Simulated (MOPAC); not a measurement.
# AlBrClF (SMILES [F][Al]([Cl])[Br]): MNDO

What is the adiabatic ionisation energy of AlBrClF at MNDO? 

The results are computed with MOPAC 23.2.5.

12 further runs of the same task are left out: 12 set aside as unsound or not needed.

**1. Starting point**

AlBrClF: 4 atoms, total charge 0, spin state singlet. SMILES: `[F][Al]([Cl])[Br]`. All atoms were displaced at random from a relaxed shape. The run starts from this shape.

Bond lengths: F1–Al2 1.624 Å, Al2–Cl3 2.074 Å, Al2–Br4 2.239 Å. Angles: F1–Al2–Cl3 119.9°, F1–Al2–Br4 118.7°, Cl3–Al2–Br4 121.4°.

**2. A geometry optimisation at MNDO**

File calc.mop:

```
MNDO EF GNORM=0.01 DISP PRECISE GRADIENTS CYCLES=300 AUX(PRECISION=9) THREADS=1

[F][Al]([Cl])[Br]
F      0.267189 +1     0.525072 +1     1.638615 +1
Al     0.076504 +1    -0.000367 +1     0.114270 +1
Cl     1.170183 +1    -1.626845 +1    -0.562537 +1
Br    -1.420335 +1     1.025821 +1    -1.196976 +1
```

Started as:

```bash
$ mopac calc.mop
```

calc.out:

```text
MOPAC v23.2.5
MNDO CALCULATION RESULTS
[...]
 *  GNORM      - EXIT WHEN GRADIENT NORM DROPS BELOW 0.010
[...]
           Empirical Formula: F Al Cl Br  =     4 atoms
      MOLECULAR POINT GROUP   :   Cs
[...]
 CYCLE:     1 TIME:   0.008 TIME LEFT:  2.00D  GRAD.:    55.674 HEAT: -163.4222
[...]
 CYCLE:    15 TIME:   0.000 TIME LEFT:  2.00D  GRAD.:     0.007 HEAT: -164.7358
[...]
     SCF FIELD WAS ACHIEVED
[...]
                              SUM =       -164.73583 KCAL/MOL = FINAL HEAT OF FORMATION
          TOTAL ENERGY            =      -1234.79323 EV
          ELECTRONIC ENERGY       =      -2239.45300 EV
          CORE-CORE REPULSION     =       1004.65977 EV
          COSMO AREA              =        121.67 SQUARE ANGSTROMS
          COSMO VOLUME            =        110.85 CUBIC ANGSTROMS
          GRADIENT NORM           =          0.00717          =       0.00358 PER ATOM
          IONIZATION POTENTIAL    =         12.021317 EV
          HOMO LUMO ENERGIES (EV) =        -12.021 -1.825
          NO. OF FILLED LEVELS    =         12
          MOLECULAR WEIGHT        =        161.3369         POINT GROUP:  Cs
[...]
                             CARTESIAN COORDINATES
   1    F        0.274510952     0.517692400     1.620360963
   2   Al        0.053185760     0.018847159     0.141144407
   3   Cl        1.144053966    -1.599280721    -0.578193384
   4   Br       -1.392950435     0.999893394    -1.193262984
           Empirical Formula: F Al Cl Br  =     4 atoms
      MOLECULAR POINT GROUP   :   Cs
[...]
              NET ATOMIC CHARGES AND DIPOLE CONTRIBUTIONS
  ATOM NO.   TYPE          CHARGE      No. of ELECS.   s-Pop       p-Pop
    1          F          -0.405070        7.4051     1.83171     5.57336
    2         Al           1.071430        1.9286     0.75494     1.17363
    3         Cl          -0.357317        7.3573     1.98176     5.37555
    4         Br          -0.309043        7.3090     1.98998     5.31907
 DIPOLE           X         Y         Z       TOTAL
 POINT-CHG.    -0.156     0.350     0.337     0.511
 HYBRID         0.189     0.053     0.531     0.567
 SUM            0.033     0.403     0.869     0.958
[...]
 * JOB ENDED NORMALLY *
[...]
```

Wall time 0.06 s (1 thread of Arm Neoverse V2, shared host).

Steps, from the record of the run:

| step | energy from the first frame kept (eV) | largest force (eV/Å) |
| --- | --- | --- |
| 0 | 0.0000 | 1.7040 |
| 1 | -0.0325 | 1.2277 |
| 2 | -0.0521 | 0.2405 |
| 3 | -0.0539 | 0.1114 |
| 4 | -0.0548 | 0.0984 |
| 5 | -0.0566 | 0.0783 |
| 6 | -0.0568 | 0.0244 |
| 7 | -0.0569 | 0.0174 |
| 8 | -0.0569 | 0.0246 |
| 9 | -0.0570 | 0.0162 |
| 10 | -0.0570 | 0.0020 |
| 11 | -0.0570 | 0.0009 |
| 12 | -0.0570 | 0.0009 |
| 13 | -0.0570 | 0.0006 |
| 14 | -0.0570 | 0.0002 |

After the run. Bond lengths: F1–Al2 1.577 Å, Al2–Cl3 2.080 Å, Al2–Br4 2.199 Å. Angles: F1–Al2–Cl3 119.8°, F1–Al2–Br4 121.4°, Cl3–Al2–Br4 118.8°.

**3. The doublet cation: a geometry optimisation at MNDO**

File run.mop:

```
GNORM=0.05 CYCLES=300 DISP CHARGE=1 MNDO AUX(PRECISION=6) THREADS=1


F      0.274511 1     0.517692 1     1.620361 1
Al     0.053186 1     0.018847 1     0.141144 1
Cl     1.144054 1    -1.599281 1    -0.578193 1
Br    -1.392950 1     0.999893 1    -1.193263 1
```

Started as:

```bash
$ mopac run.mop
```

run.out:

```text
MOPAC v23.2.5
MNDO CALCULATION RESULTS
[...]
 *  GNORM      - EXIT WHEN GRADIENT NORM DROPS BELOW 0.050
[...]
           Empirical Formula: F Al Cl Br  =     4 atoms
      MOLECULAR POINT GROUP   :   Cs
[...]
 CYCLE:     1 TIME:   0.000 TIME LEFT:  2.00D  GRAD.:   117.732 HEAT:  98.06728
[...]
 CYCLE:    23 TIME:   0.008 TIME LEFT:  2.00D  GRAD.:     0.033 HEAT:  84.03480
[...]
     SCF FIELD WAS ACHIEVED
[...]
                              SUM =         84.03480 KCAL/MOL = FINAL HEAT OF FORMATION
          TOTAL ENERGY            =      -1224.00551 EV
          ELECTRONIC ENERGY       =      -2203.22659 EV
          CORE-CORE REPULSION     =        979.22108 EV
          COSMO AREA              =        125.11 SQUARE ANGSTROMS
          COSMO VOLUME            =        115.68 CUBIC ANGSTROMS
          GRADIENT NORM           =          0.03258          =       0.01629 PER ATOM
          IONIZATION POTENTIAL    =         18.091756 EV
          ALPHA SOMO LUMO (EV)    =        -18.267 -7.642
          BETA  SOMO LUMO (EV)    =        -18.092 -9.148
          NO. OF ALPHA ELECTRONS  =         12
          NO. OF BETA  ELECTRONS  =         11
          MOLECULAR WEIGHT        =        161.3369         POINT GROUP:  Cs
[...]
                             CARTESIAN COORDINATES
   1    F        0.160744173     0.683313742     1.700434721
   2   Al        0.267191769    -0.108692464     0.379461597
   3   Cl        1.058218165    -1.591994404    -0.750478450
   4   Br       -1.404658574     0.988393123    -1.256033609
           Empirical Formula: F Al Cl Br  =     4 atoms
      MOLECULAR POINT GROUP   :   Cs
[...]
              NET ATOMIC CHARGES AND DIPOLE CONTRIBUTIONS
  ATOM NO.   TYPE          CHARGE      No. of ELECS.   s-Pop       p-Pop
    1          F          -0.354983        7.3550     1.82286     5.53213
    2         Al           1.333116        1.6669     0.69310     0.97379
    3         Cl          -0.183003        7.1830     1.98368     5.19932
    4         Br           0.204871        6.7951     1.99754     4.79759
 DIPOLE           X         Y         Z       TOTAL
 POINT-CHG.     1.043    -0.459     1.468     1.858
 HYBRID        -0.267     0.508     0.397     0.698
 SUM            0.777     0.049     1.865     2.021
[...]
                    (S**2)  =    0.751743
[...]
 * JOB ENDED NORMALLY *
[...]
```

It took 0.08 s on 1 thread of Arm Neoverse V2, shared host.

Steps, from the record of the run:

| step | energy from the first frame kept (eV) | largest force (eV/Å) |
| --- | --- | --- |
| 0 | 0.0000 | 4.2149 |
| 1 | -0.2516 | 2.7275 |
| 2 | -0.3888 | 3.0515 |
| 3 | -0.5114 | 1.0823 |
| 4 | -0.5475 | 0.5507 |
| 5 | -0.5733 | 0.3002 |
| 6 | -0.5887 | 0.2507 |
| 7 | -0.5960 | 0.2282 |
| 8 | -0.6030 | 0.1654 |
| 9 | -0.6060 | 0.1517 |
| 10 | -0.6075 | 0.1044 |
| 11 | -0.6078 | 0.0325 |
| 12 | -0.6080 | 0.0371 |
| 13 | -0.6081 | 0.0511 |
| 14 | -0.6083 | 0.0382 |
| 15 | -0.6084 | 0.0148 |
| 16 | -0.6084 | 0.0250 |
| 17 | -0.6084 | 0.0232 |
| 18 | -0.6084 | 0.0143 |
| 19 | -0.6085 | 0.0046 |
| 20 | -0.6085 | 0.0029 |
| 21 | -0.6085 | 0.0017 |
| 22 | -0.6085 | 0.0012 |

After the run. Bond lengths: F1–Al2 1.544 Å, Al2–Cl3 2.026 Å, Al2–Br4 2.583 Å. Angles: F1–Al2–Cl3 151.6°, F1–Al2–Br4 106.2°, Cl3–Al2–Br4 102.2°.

**4. Summary of results**

At MNDO:

| quantity | value |
| --- | --- |
| run 1, MNDO: total energy at the end | -45.37781 Eh |
| run 1, MNDO: dipole moment | 0.96 D |
| run 1, MNDO: HOMO energy | -12.02 eV |
| run 1, MNDO: LUMO energy | -1.82 eV |
| run 1, MNDO: HOMO–LUMO gap | 10.20 eV |
| run 1, MNDO: heat of formation | -164.7 kcal/mol |
| doublet cation: total energy at the end | -44.98137 Eh |
| doublet cation: HOMO energy (over α and β) | -18.09 eV |
| doublet cation: LUMO energy (over α and β) | -9.15 eV |
| doublet cation: heat of formation | 84.0 kcal/mol |
| doublet cation: ⟨S²⟩ | 0.752 |
| adiabatic ionisation energy (to the doublet cation, no zero-point term) | 10.788 eV |

What this shows: The adiabatic ionisation energy (to the doublet cation, no zero-point term) is 10.79 eV (1041 kJ/mol). The optimisation (run 1, MNDO) took 14 steps and changed the energy by -0.057 eV. The optimisation (doublet cation) took 22 steps and changed the energy by -0.609 eV.
